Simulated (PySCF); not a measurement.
# Cs: spin, charge, geometry and surroundings, part 2 of 3

PySCF 2.14.0; each run moves one setting of the base script, with the edits that it forces.

## 4. Charge +1 (triplet)

Run 2 changes charge: 0 → 1; spin (2S): 1 → 2; active space: 3 electrons in 5 orbitals → 6 electrons in 6 orbitals.

The input, input.py:

```python
from pyscf import gto, scf, mcscf

mol = gto.M(
    atom='Cs 0 0 0',
    basis='x2c-tzvpall',
    charge=1,
    spin=2,
    verbose=4,
)
mf = scf.ROHF(mol)
mf = mf.sfx2c1e()
mf.kernel()
mc = mcscf.CASCI(mf, 6, 6)
mc.kernel()
mc.analyze()
mf.dip_moment()
print('orbital energies (hartree):', mf.mo_energy[..., max(0, mol.nelec[1]-3):mol.nelec[0]+3].round(4))
```

Command:

```bash
$ OMP_NUM_THREADS=1 python input.py
```

Log:

```text
[lines on the frontier levels of each cycle are left out]
PySCF version 2.14.0

[INPUT] verbose = 4
[INPUT] num. atoms = 1
[INPUT] num. electrons = 54
[INPUT] charge = 1
[INPUT] spin (= nelec alpha-beta = 2S) = 2
[INPUT] symmetry False subgroup None
[INPUT] Mole.unit = angstrom
[INPUT] Symbol           X                Y                Z      unit          X                Y                Z       unit  Magmom
[INPUT]  1 Cs     0.000000000000   0.000000000000   0.000000000000 AA    0.000000000000   0.000000000000   0.000000000000 Bohr   0.0

nuclear repulsion = 0
number of shells = 4
number of NR pGTOs = 186
number of NR cGTOs = 69
basis = x2c-tzvpall
ecp = {}

******** <class 'pyscf.x2c.sfx2c1e.sfX2C1eROHF'> ********
method = sfX2C1eROHF
initial guess = minao
damping factor = 0
level_shift factor = 0
DIIS = <class 'pyscf.scf.diis.CDIIS'>
diis_start_cycle = 1
diis_space = 8
diis_damp = 0
SCF conv_tol = 1e-09
SCF conv_tol_grad = None
SCF max_cycles = 50
direct_scf = True
direct_scf_tol = 1e-13
num. doubly occ = 26  num. singly occ = 2

******** <class 'pyscf.x2c.sfx2c1e.SpinFreeX2CHelper'> ********
approx = 1e
xuncontract = 1
Set gradient conv threshold to 3.16228e-05
init E= -7783.2527080722
cycle= 1 E= -7782.63796824457  delta_E= 0.615  |g|= 0.31  |ddm|= 1.69
cycle= 2 E= -7782.69768061696  delta_E= -0.0597  |g|= 0.146  |ddm|= 2.04
cycle= 3 E= -7782.70109082964  delta_E= -0.00341  |g|= 0.0161  |ddm|=  0.4
cycle= 4 E= -7782.70192340678  delta_E= -0.000833  |g|= 0.0082  |ddm|= 0.259
cycle= 5 E= -7782.7024637021  delta_E= -0.00054  |g|= 0.00693  |ddm|= 0.0926
cycle= 6 E= -7782.70331568166  delta_E= -0.000852  |g|= 0.00581  |ddm|= 0.155
cycle= 7 E= -7782.70436474002  delta_E= -0.00105  |g|= 0.00649  |ddm|= 0.341
cycle= 8 E= -7782.70437399094  delta_E= -9.25e-06  |g|= 0.00938  |ddm|= 0.0319
cycle= 9 E= -7782.70449043107  delta_E= -0.000116  |g|= 0.00468  |ddm|= 0.214
cycle= 10 E= -7782.70451484308  delta_E= -2.44e-05  |g|= 0.00099  |ddm|= 0.0335
cycle= 11 E= -7782.70451855213  delta_E= -3.71e-06  |g|= 0.000626  |ddm|= 0.0313
cycle= 12 E= -7782.70451897231  delta_E= -4.2e-07  |g|= 3.02e-05  |ddm|= 0.00502
cycle= 13 E= -7782.70451899045  delta_E= -1.81e-08  |g|= 6.44e-05  |ddm|= 0.0021
cycle= 14 E= -7782.70451899355  delta_E= -3.1e-09  |g|= 3.68e-06  |ddm|= 0.000515
cycle= 15 E= -7782.70451899356  delta_E= -1.09e-11  |g|= 1.04e-07  |ddm|= 3.7e-05
Extra cycle  E= -7782.70451899356  delta_E= -9.09e-13  |g|= 6.26e-08  |ddm|= 6.5e-07
converged SCF energy = -7782.70451899356

******** <class 'pyscf.mcscf.casci.CASCI'> ********
CAS (4e+2e, 6o), ncore = 24, nvir = 39
natorb = False
canonicalization = True
sorting_mo_energy = False
******** <class 'pyscf.fci.direct_spin1.FCISolver'> ********
max. cycles = 200
conv_tol = 1e-08
davidson only = False
linear dependence = 1e-12
level shift = 0.001
max iter space = 12
nroots = 1
pspace_size = 400
spin = None
Density matrix diagonal elements [1.99984933e+00 1.99990644e+00 1.00000000e+00 9.99919821e-01
 2.19142423e-04 1.05264685e-04]
CASCI converged
CASCI E = -7782.70471035220  E(CI) = -10.8497413899395  S^2 = 2.0000000
Natural occ [1.99992973e+00 1.99982630e+00 1.00000000e+00 9.99927266e-01
 2.11697705e-04 1.05007886e-04]
Natural orbital (expansion on meta-Lowdin AOs) in CAS space
               #1        #2        #3        #4        #5
0 Cs 1s          0.00000  -0.00000  -0.00000  -0.00001  -0.00001
0 Cs 2s         -0.00000  -0.00000  -0.00000  -0.00009  -0.00006
0 Cs 3s         -0.00000   0.00000   0.00000   0.00027   0.00021
0 Cs 4s          0.00000  -0.00000   0.00000   0.00049   0.00092
0 Cs 5s         -0.00000  -0.00000   0.00000   0.03647  -0.00179
0 Cs 6s          0.00000   0.00000   0.00000   0.78477   0.53390
0 Cs 7s          0.00000  -0.00000   0.00000   0.28163  -0.00813
0 Cs 8s          0.00000   0.00000   0.00000   0.16658  -0.01210
0 Cs 9s          0.00000  -0.00000   0.00000   0.03190  -0.00038
0 Cs 10s         0.00000   0.00000   0.00000   0.07554  -0.00566
0 Cs 11s         0.00000  -0.00000   0.00000   0.01234   0.00039
0 Cs 2px        -0.00000   0.00000  -0.00000   0.00000   0.00000
0 Cs 2py         0.00000   0.00000  -0.00000  -0.00000  -0.00000
0 Cs 2pz        -0.00000   0.00000   0.00000   0.00000  -0.00000
0 Cs 3px        -0.00000   0.00000   0.00006  -0.00000  -0.00000
0 Cs 3py         0.00000   0.00000   0.00000   0.00000  -0.00000
0 Cs 3pz        -0.00000   0.00000  -0.00002  -0.00000  -0.00000
0 Cs 4px        -0.00016   0.00020  -0.00129   0.00000  -0.00000
0 Cs 4py         0.00075   0.00058  -0.00001  -0.00000  -0.00000
0 Cs 4pz        -0.00055   0.00073   0.00036  -0.00000  -0.00000
0 Cs 5px        -0.16494   0.20864   0.96278  -0.00000   0.00000
0 Cs 5py         0.79293   0.60742   0.00421  -0.00000   0.00000
0 Cs 5pz        -0.58460   0.76501  -0.26592   0.00000  -0.00000
0 Cs 6px        -0.00374   0.00466   0.01026   0.00000  -0.00000
0 Cs 6py         0.01799   0.01357   0.00004   0.00000  -0.00000
0 Cs 6pz        -0.01327   0.01709  -0.00283  -0.00000   0.00000
0 Cs 7px        -0.00686   0.00867   0.02907  -0.00000  -0.00000
0 Cs 7py         0.03299   0.02525   0.00013   0.00000  -0.00000
0 Cs 7pz        -0.02433   0.03180  -0.00803  -0.00000   0.00000
0 Cs 8px        -0.00094   0.00118  -0.00112   0.00000  -0.00000
0 Cs 8py         0.00451   0.00342  -0.00000  -0.00000  -0.00000
0 Cs 8pz        -0.00332   0.00431   0.00031  -0.00000   0.00000
0 Cs 3dxy        0.00000   0.00000  -0.00000  -0.00000  -0.00000
0 Cs 3dyz       -0.00000  -0.00000  -0.00000   0.00000   0.00000
0 Cs 3dz^2      -0.00000  -0.00000   0.00000   0.00000   0.00000
0 Cs 3dxz       -0.00000  -0.00000   0.00000   0.00000   0.00000
0 Cs 3dx2-y2     0.00000   0.00000  -0.00000  -0.00001  -0.00000
0 Cs 4dxy        0.00000   0.00000   0.00000   0.00003  -0.00001
0 Cs 4dyz       -0.00000  -0.00000  -0.00000  -0.00001   0.00000
0 Cs 4dz^2       0.00000   0.00000  -0.00000  -0.00149   0.00057
0 Cs 4dxz       -0.00000  -0.00000  -0.00000  -0.00168   0.00065
0 Cs 4dx2-y2     0.00000   0.00000   0.00000   0.00305  -0.00117
0 Cs 5dxy        0.00000   0.00000   0.00000   0.00308  -0.00577
0 Cs 5dyz       -0.00000  -0.00000  -0.00000  -0.00085   0.00159
0 Cs 5dz^2       0.00000  -0.00000  -0.00000  -0.17248   0.32259
0 Cs 5dxz       -0.00000   0.00000  -0.00000  -0.19474   0.36422
0 Cs 5dx2-y2    -0.00000  -0.00000   0.00000   0.35252  -0.65931
0 Cs 6dxy        0.00000   0.00000   0.00000   0.00150  -0.00080
0 Cs 6dyz       -0.00000   0.00000  -0.00000  -0.00041   0.00022
0 Cs 6dz^2       0.00000  -0.00000  -0.00000  -0.08379   0.04490
0 Cs 6dxz       -0.00000   0.00000  -0.00000  -0.09461   0.05070
0 Cs 6dx2-y2     0.00000  -0.00000   0.00000   0.17126  -0.09177
0 Cs 7dxy        0.00000  -0.00000   0.00000   0.00099  -0.00094
0 Cs 7dyz       -0.00000  -0.00000   0.00000  -0.00027   0.00026
0 Cs 7dz^2       0.00000  -0.00000  -0.00000  -0.05566   0.05282
0 Cs 7dxz       -0.00000   0.00000  -0.00000  -0.06284   0.05963
0 Cs 7dx2-y2     0.00000  -0.00000   0.00000   0.11375  -0.10795
0 Cs 8dxy        0.00000   0.00000  -0.00000  -0.00076   0.00078
0 Cs 8dyz        0.00000   0.00000   0.00000   0.00021  -0.00022
0 Cs 8dz^2      -0.00000  -0.00000   0.00000   0.04241  -0.04357
0 Cs 8dxz        0.00000  -0.00000   0.00000   0.04788  -0.04919
0 Cs 8dx2-y2     0.00000  -0.00000  -0.00000  -0.08668   0.08905
0 Cs 4f-3        0.00306   0.00236   0.00033  -0.00000   0.00000
0 Cs 4f-2       -0.00140  -0.00104  -0.00015  -0.00000   0.00000
0 Cs 4f-1       -0.00054  -0.00043  -0.00006  -0.00000   0.00000
0 Cs 4f+0        0.00099  -0.00130   0.01266  -0.00000  -0.00000
0 Cs 4f+1        0.00173  -0.00225  -0.01370   0.00000   0.00000
0 Cs 4f+2       -0.00155   0.00206  -0.01722   0.00000   0.00000
0 Cs 4f+3       -0.00066   0.00079   0.02546  -0.00000   0.00000
               #6
0 Cs 1s          0.00000
0 Cs 2s          0.00000
0 Cs 3s         -0.00000
0 Cs 4s         -0.00000
0 Cs 5s         -0.00000
0 Cs 6s         -0.00000
0 Cs 7s         -0.00000
0 Cs 8s         -0.00000
0 Cs 9s         -0.00000
0 Cs 10s        -0.00000
0 Cs 11s        -0.00000
0 Cs 2px         0.00000
0 Cs 2py         0.00000
0 Cs 2pz         0.00000
0 Cs 3px        -0.00000
0 Cs 3py        -0.00000
0 Cs 3pz        -0.00000
0 Cs 4px        -0.00003
0 Cs 4py        -0.00008
0 Cs 4pz        -0.00010
0 Cs 5px         0.00568
0 Cs 5py         0.01653
0 Cs 5pz         0.02082
0 Cs 6px        -0.20564
0 Cs 6py        -0.59866
0 Cs 6pz        -0.75398
0 Cs 7px        -0.02227
0 Cs 7py        -0.06482
0 Cs 7pz        -0.08164
0 Cs 8px        -0.02859
0 Cs 8py        -0.08322
0 Cs 8pz        -0.10481
0 Cs 3dxy        0.00000
0 Cs 3dyz       -0.00000
0 Cs 3dz^2      -0.00000
0 Cs 3dxz       -0.00000
0 Cs 3dx2-y2     0.00000
0 Cs 4dxy        0.00000
0 Cs 4dyz       -0.00000
0 Cs 4dz^2       0.00000
0 Cs 4dxz        0.00000
0 Cs 4dx2-y2     0.00000
0 Cs 5dxy        0.00000
0 Cs 5dyz        0.00000
0 Cs 5dz^2       0.00000
0 Cs 5dxz        0.00000
0 Cs 5dx2-y2     0.00000
0 Cs 6dxy        0.00000
0 Cs 6dyz       -0.00000
0 Cs 6dz^2       0.00000
0 Cs 6dxz        0.00000
0 Cs 6dx2-y2     0.00000
0 Cs 7dxy        0.00000
0 Cs 7dyz        0.00000
0 Cs 7dz^2       0.00000
0 Cs 7dxz        0.00000
0 Cs 7dx2-y2     0.00000
0 Cs 8dxy       -0.00000
0 Cs 8dyz        0.00000
0 Cs 8dz^2      -0.00000
0 Cs 8dxz       -0.00000
0 Cs 8dx2-y2    -0.00000
0 Cs 4f-3        0.00085
0 Cs 4f-2       -0.00037
0 Cs 4f-1       -0.00016
0 Cs 4f+0       -0.00047
0 Cs 4f+1       -0.00081
0 Cs 4f+2        0.00074
0 Cs 4f+3        0.00028
<mo_coeff-mcscf|mo_coeff-hf>  1      1        1.00000000
<mo_coeff-mcscf|mo_coeff-hf>  2      2        1.00000000
<mo_coeff-mcscf|mo_coeff-hf>  3      3        1.00000000
<mo_coeff-mcscf|mo_coeff-hf>  4      4        0.45943073
<mo_coeff-mcscf|mo_coeff-hf>  4      5        0.88821360
<mo_coeff-mcscf|mo_coeff-hf>  5      4        0.88821360
<mo_coeff-mcscf|mo_coeff-hf>  5      5       -0.45943073
<mo_coeff-mcscf|mo_coeff-hf>  6      6        1.00000000
<mo_coeff-mcscf|mo_coeff-hf>  7      7        1.00000000
<mo_coeff-mcscf|mo_coeff-hf>  8      9        0.95238047
<mo_coeff-mcscf|mo_coeff-hf>  9      8        0.95238047
<mo_coeff-mcscf|mo_coeff-hf>  10     10       0.99999999
<mo_coeff-mcscf|mo_coeff-hf>  11     11       0.45646497
<mo_coeff-mcscf|mo_coeff-hf>  11     12       0.88974139
<mo_coeff-mcscf|mo_coeff-hf>  12     11       0.88974139
<mo_coeff-mcscf|mo_coeff-hf>  12     12      -0.45646497
<mo_coeff-mcscf|mo_coeff-hf>  13     14       0.98303903
<mo_coeff-mcscf|mo_coeff-hf>  14     13       0.98303902
<mo_coeff-mcscf|mo_coeff-hf>  15     15       1.00000000
<mo_coeff-mcscf|mo_coeff-hf>  16     16       1.00000000
<mo_coeff-mcscf|mo_coeff-hf>  17     17       0.91035998
<mo_coeff-mcscf|mo_coeff-hf>  17     18       0.41381723
<mo_coeff-mcscf|mo_coeff-hf>  18     17      -0.41381723
<mo_coeff-mcscf|mo_coeff-hf>  18     18       0.91035998
<mo_coeff-mcscf|mo_coeff-hf>  19     19       0.99999999
<mo_coeff-mcscf|mo_coeff-hf>  20     20       0.54915630
<mo_coeff-mcscf|mo_coeff-hf>  20     21       0.83571966
<mo_coeff-mcscf|mo_coeff-hf>  21     20       0.83571966
<mo_coeff-mcscf|mo_coeff-hf>  21     21      -0.54915630
<mo_coeff-mcscf|mo_coeff-hf>  22     22       0.94667898
<mo_coeff-mcscf|mo_coeff-hf>  23     23       0.94667897
<mo_coeff-mcscf|mo_coeff-hf>  24     24       1.00000000
<mo_coeff-mcscf|mo_coeff-hf>  25     25       1.00000000
<mo_coeff-mcscf|mo_coeff-hf>  26     26       1.00000000
<mo_coeff-mcscf|mo_coeff-hf>  27     27       1.00000000
<mo_coeff-mcscf|mo_coeff-hf>  28     28       1.00000000
<mo_coeff-mcscf|mo_coeff-hf>  29     29       1.00000000
<mo_coeff-mcscf|mo_coeff-hf>  30     30       1.00000000
<mo_coeff-mcscf|mo_coeff-hf>  31     31       0.99999991
<mo_coeff-mcscf|mo_coeff-hf>  32     32       0.99999991
<mo_coeff-mcscf|mo_coeff-hf>  33     33       0.96380300
<mo_coeff-mcscf|mo_coeff-hf>  34     34       0.96380300
<mo_coeff-mcscf|mo_coeff-hf>  35     36       0.99496071
<mo_coeff-mcscf|mo_coeff-hf>  36     35       0.99496074
<mo_coeff-mcscf|mo_coeff-hf>  37     37       0.99999933
<mo_coeff-mcscf|mo_coeff-hf>  38     38       0.98177166
<mo_coeff-mcscf|mo_coeff-hf>  39     39       0.98177167
<mo_coeff-mcscf|mo_coeff-hf>  40     41       0.97515072
<mo_coeff-mcscf|mo_coeff-hf>  41     40       0.97515069
<mo_coeff-mcscf|mo_coeff-hf>  42     42       0.99999933
<mo_coeff-mcscf|mo_coeff-hf>  43     43      -0.57894463
<mo_coeff-mcscf|mo_coeff-hf>  43     44       0.81536674
<mo_coeff-mcscf|mo_coeff-hf>  44     43       0.81536682
<mo_coeff-mcscf|mo_coeff-hf>  44     44       0.57894468
<mo_coeff-mcscf|mo_coeff-hf>  45     45       0.99999990
<mo_coeff-mcscf|mo_coeff-hf>  46     46       0.78597021
<mo_coeff-mcscf|mo_coeff-hf>  46     47       0.61826323
<mo_coeff-mcscf|mo_coeff-hf>  47     46      -0.61826365
<mo_coeff-mcscf|mo_coeff-hf>  47     47       0.78597073
<mo_coeff-mcscf|mo_coeff-hf>  48     48       0.99999932
<mo_coeff-mcscf|mo_coeff-hf>  49     49       0.98412447
<mo_coeff-mcscf|mo_coeff-hf>  50     50       0.98412447
<mo_coeff-mcscf|mo_coeff-hf>  51     51       0.99999995
<mo_coeff-mcscf|mo_coeff-hf>  52     52       0.98188683
<mo_coeff-mcscf|mo_coeff-hf>  53     53       0.98188683
<mo_coeff-mcscf|mo_coeff-hf>  54     54       0.92218847
<mo_coeff-mcscf|mo_coeff-hf>  55     55       0.92218843
<mo_coeff-mcscf|mo_coeff-hf>  56     56       0.99998874
<mo_coeff-mcscf|mo_coeff-hf>  57     57       0.99998874
<mo_coeff-mcscf|mo_coeff-hf>  58     58      -0.54605484
<mo_coeff-mcscf|mo_coeff-hf>  58     59       0.83774941
<mo_coeff-mcscf|mo_coeff-hf>  59     58       0.83774941
<mo_coeff-mcscf|mo_coeff-hf>  59     59       0.54605484
<mo_coeff-mcscf|mo_coeff-hf>  60     60       0.99999999
<mo_coeff-mcscf|mo_coeff-hf>  61     61       1.00000000
<mo_coeff-mcscf|mo_coeff-hf>  62     62       0.99999999
<mo_coeff-mcscf|mo_coeff-hf>  63     63       0.99854665
<mo_coeff-mcscf|mo_coeff-hf>  64     64       0.99854665
<mo_coeff-mcscf|mo_coeff-hf>  65     65       0.99021515
<mo_coeff-mcscf|mo_coeff-hf>  66     66       0.99021515
<mo_coeff-mcscf|mo_coeff-hf>  67     67       1.00000000
<mo_coeff-mcscf|mo_coeff-hf>  68     68       1.00000000
<mo_coeff-mcscf|mo_coeff-hf>  69     69       1.00000000
** Largest CI components **
  [alpha occ-orbitals] [beta occ-orbitals]            CI coefficient
  [0 1 2 3]            [0 1]                           0.999912236782
 ** Mulliken pop on meta-lowdin orthogonal AOs  **
 ** Mulliken pop  **
pop of  0 Cs 1s           2.00000
pop of  0 Cs 2s           2.00000
pop of  0 Cs 3s           2.00000
pop of  0 Cs 4s           2.00000
pop of  0 Cs 5s           1.99765
pop of  0 Cs 6s           0.61693
pop of  0 Cs 7s           0.08110
pop of  0 Cs 8s           0.02775
pop of  0 Cs 9s           0.00102
pop of  0 Cs 10s          0.00571
pop of  0 Cs 11s          0.00016
pop of  0 Cs 2px          2.00000
pop of  0 Cs 2py          2.00000
pop of  0 Cs 2pz          2.00000
pop of  0 Cs 3px          2.00000
pop of  0 Cs 3py          2.00000
pop of  0 Cs 3pz          2.00000
pop of  0 Cs 4px          1.99999
pop of  0 Cs 4py          2.00000
pop of  0 Cs 4pz          2.00000
pop of  0 Cs 5px          1.06841
pop of  0 Cs 5py          1.99530
pop of  0 Cs 5pz          1.92459
pop of  0 Cs 6px          0.00018
pop of  0 Cs 6py          0.00105
pop of  0 Cs 6pz          0.00100
pop of  0 Cs 7px          0.00109
pop of  0 Cs 7py          0.00345
pop of  0 Cs 7pz          0.00327
pop of  0 Cs 8px          0.00001
pop of  0 Cs 8py          0.00006
pop of  0 Cs 8pz          0.00006
pop of  0 Cs 3dxy         2.00000
pop of  0 Cs 3dyz         2.00000
pop of  0 Cs 3dz^2        2.00000
pop of  0 Cs 3dxz         2.00000
pop of  0 Cs 3dx2-y2      2.00000
pop of  0 Cs 4dxy         1.99998
pop of  0 Cs 4dyz         1.99999
pop of  0 Cs 4dz^2        1.99999
pop of  0 Cs 4dxz         1.99998
pop of  0 Cs 4dx2-y2      1.99997
pop of  0 Cs 5dxy         0.00001
pop of  0 Cs 5dyz         0.00000
pop of  0 Cs 5dz^2        0.02983
pop of  0 Cs 5dxz         0.03803
pop of  0 Cs 5dx2-y2      0.12461
pop of  0 Cs 6dxy         0.00001
pop of  0 Cs 6dyz         0.00000
pop of  0 Cs 6dz^2        0.00709
pop of  0 Cs 6dxz         0.00905
pop of  0 Cs 6dx2-y2      0.02962
pop of  0 Cs 7dxy         0.00000
pop of  0 Cs 7dyz         0.00000
pop of  0 Cs 7dz^2        0.00311
pop of  0 Cs 7dxz         0.00396
pop of  0 Cs 7dx2-y2      0.01297
pop of  0 Cs 8dxy         0.00000
pop of  0 Cs 8dyz         0.00000
pop of  0 Cs 8dz^2        0.00180
pop of  0 Cs 8dxz         0.00229
pop of  0 Cs 8dx2-y2      0.00752
pop of  0 Cs 4f-3         0.00003
pop of  0 Cs 4f-2         0.00001
pop of  0 Cs 4f-1         0.00000
pop of  0 Cs 4f+0         0.00017
pop of  0 Cs 4f+1         0.00021
pop of  0 Cs 4f+2         0.00031
pop of  0 Cs 4f+3         0.00065
 ** Mulliken atomic charges  **
charge of    0Cs =      1.00000
Mulliken spin population analysis on meta-Lowdin AOs:
 ** Mulliken pop on meta-lowdin orthogonal AOs  **
 ** Mulliken pop  **
pop of  0 Cs 1s           0.00000
pop of  0 Cs 2s           0.00000
pop of  0 Cs 3s           0.00000
pop of  0 Cs 4s           0.00000
pop of  0 Cs 5s           0.00133
pop of  0 Cs 6s           0.61581
pop of  0 Cs 7s           0.07931
pop of  0 Cs 8s           0.02775
pop of  0 Cs 9s           0.00102
pop of  0 Cs 10s          0.00571
pop of  0 Cs 11s          0.00015
pop of  0 Cs 2px          0.00000
pop of  0 Cs 2py          0.00000
pop of  0 Cs 2pz          0.00000
pop of  0 Cs 3px          0.00000
pop of  0 Cs 3py          0.00000
pop of  0 Cs 3pz          0.00000
pop of  0 Cs 4px          0.00000
pop of  0 Cs 4py          0.00000
pop of  0 Cs 4pz          0.00000
pop of  0 Cs 5px          0.92693
pop of  0 Cs 5py          0.00001
pop of  0 Cs 5pz          0.07070
pop of  0 Cs 6px          0.00011
pop of  0 Cs 6py          0.00005
pop of  0 Cs 6pz          0.00009
pop of  0 Cs 7px          0.00085
pop of  0 Cs 7py          0.00001
pop of  0 Cs 7pz          0.00007
pop of  0 Cs 8px          0.00000
pop of  0 Cs 8py          0.00000
pop of  0 Cs 8pz          0.00000
pop of  0 Cs 3dxy         0.00000
pop of  0 Cs 3dyz         0.00000
pop of  0 Cs 3dz^2        0.00000
pop of  0 Cs 3dxz         0.00000
pop of  0 Cs 3dx2-y2      0.00000
pop of  0 Cs 4dxy         0.00000
pop of  0 Cs 4dyz         0.00000
pop of  0 Cs 4dz^2        0.00000
pop of  0 Cs 4dxz         0.00000
pop of  0 Cs 4dx2-y2      0.00001
pop of  0 Cs 5dxy         0.00001
pop of  0 Cs 5dyz         0.00000
pop of  0 Cs 5dz^2        0.02974
pop of  0 Cs 5dxz         0.03792
pop of  0 Cs 5dx2-y2      0.12425
pop of  0 Cs 6dxy         0.00000
pop of  0 Cs 6dyz         0.00000
pop of  0 Cs 6dz^2        0.00702
pop of  0 Cs 6dxz         0.00895
pop of  0 Cs 6dx2-y2      0.02933
pop of  0 Cs 7dxy         0.00000
pop of  0 Cs 7dyz         0.00000
pop of  0 Cs 7dz^2        0.00310
pop of  0 Cs 7dxz         0.00395
pop of  0 Cs 7dx2-y2      0.01294
pop of  0 Cs 8dxy         0.00000
pop of  0 Cs 8dyz         0.00000
pop of  0 Cs 8dz^2        0.00180
pop of  0 Cs 8dxz         0.00229
pop of  0 Cs 8dx2-y2      0.00751
pop of  0 Cs 4f-3         0.00000
pop of  0 Cs 4f-2         0.00000
pop of  0 Cs 4f-1         0.00000
pop of  0 Cs 4f+0         0.00016
pop of  0 Cs 4f+1         0.00019
pop of  0 Cs 4f+2         0.00030
pop of  0 Cs 4f+3         0.00065
 ** Mulliken atomic charges  **
charge of    0Cs =     53.00000
spop of 0 Cs 1s         0.00000
spop of 0 Cs 2s         0.00000
spop of 0 Cs 3s         0.00000
spop of 0 Cs 4s         0.00000
spop of 0 Cs 5s         0.00133
spop of 0 Cs 6s         0.61581
spop of 0 Cs 7s         0.07931
spop of 0 Cs 8s         0.02775
spop of 0 Cs 9s         0.00102
spop of 0 Cs 10s        0.00571
spop of 0 Cs 11s        0.00015
spop of 0 Cs 2px        0.00000
spop of 0 Cs 2py        0.00000
spop of 0 Cs 2pz        0.00000
spop of 0 Cs 3px        0.00000
spop of 0 Cs 3py        0.00000
spop of 0 Cs 3pz        0.00000
spop of 0 Cs 4px        0.00000
spop of 0 Cs 4py        0.00000
spop of 0 Cs 4pz        0.00000
spop of 0 Cs 5px        0.92693
spop of 0 Cs 5py        0.00001
spop of 0 Cs 5pz        0.07070
spop of 0 Cs 6px        0.00011
spop of 0 Cs 6py        0.00005
spop of 0 Cs 6pz        0.00009
spop of 0 Cs 7px        0.00085
spop of 0 Cs 7py        0.00001
spop of 0 Cs 7pz        0.00007
spop of 0 Cs 8px        0.00000
spop of 0 Cs 8py        0.00000
spop of 0 Cs 8pz        0.00000
spop of 0 Cs 3dxy       0.00000
spop of 0 Cs 3dyz       0.00000
spop of 0 Cs 3dz^2      0.00000
spop of 0 Cs 3dxz       0.00000
spop of 0 Cs 3dx2-y2    0.00000
spop of 0 Cs 4dxy       0.00000
spop of 0 Cs 4dyz       0.00000
spop of 0 Cs 4dz^2      0.00000
spop of 0 Cs 4dxz       0.00000
spop of 0 Cs 4dx2-y2    0.00001
spop of 0 Cs 5dxy       0.00001
spop of 0 Cs 5dyz       0.00000
spop of 0 Cs 5dz^2      0.02974
spop of 0 Cs 5dxz       0.03792
spop of 0 Cs 5dx2-y2    0.12425
spop of 0 Cs 6dxy       0.00000
spop of 0 Cs 6dyz       0.00000
spop of 0 Cs 6dz^2      0.00702
spop of 0 Cs 6dxz       0.00895
spop of 0 Cs 6dx2-y2    0.02933
spop of 0 Cs 7dxy       0.00000
spop of 0 Cs 7dyz       0.00000
spop of 0 Cs 7dz^2      0.00310
spop of 0 Cs 7dxz       0.00395
spop of 0 Cs 7dx2-y2    0.01294
spop of 0 Cs 8dxy       0.00000
spop of 0 Cs 8dyz       0.00000
spop of 0 Cs 8dz^2      0.00180
spop of 0 Cs 8dxz       0.00229
spop of 0 Cs 8dx2-y2    0.00751
spop of 0 Cs 4f-3       0.00000
spop of 0 Cs 4f-2       0.00000
spop of 0 Cs 4f-1       0.00000
spop of 0 Cs 4f+0       0.00016
spop of 0 Cs 4f+1       0.00019
spop of 0 Cs 4f+2       0.00030
spop of 0 Cs 4f+3       0.00065
Mulliken atomic spins:
spin of  0Cs =      2.00000
Dipole moment(X, Y, Z, Debye):  0.00000,  0.00000, -0.00000
orbital energies (hartree): [-1.6097 -0.9847 -0.9847 -0.8004 -0.2167 -0.1085 -0.0992 -0.0992]
```

Wall time 4.5 s (1 thread of Arm Neoverse V1, shared host).

Result: E(SCF) = -7782.704519 Eh (+16.9460 eV from the base), 15 cycles, E(CAS) − E(SCF) = -0.00019 Eh.

Natural occupations of the active orbitals: 2.00, 2.00, 1.00, 1.00, 0.00, 0.00. All lie within 0.1 of a whole number.

(Part 2 of 3 ends here.)
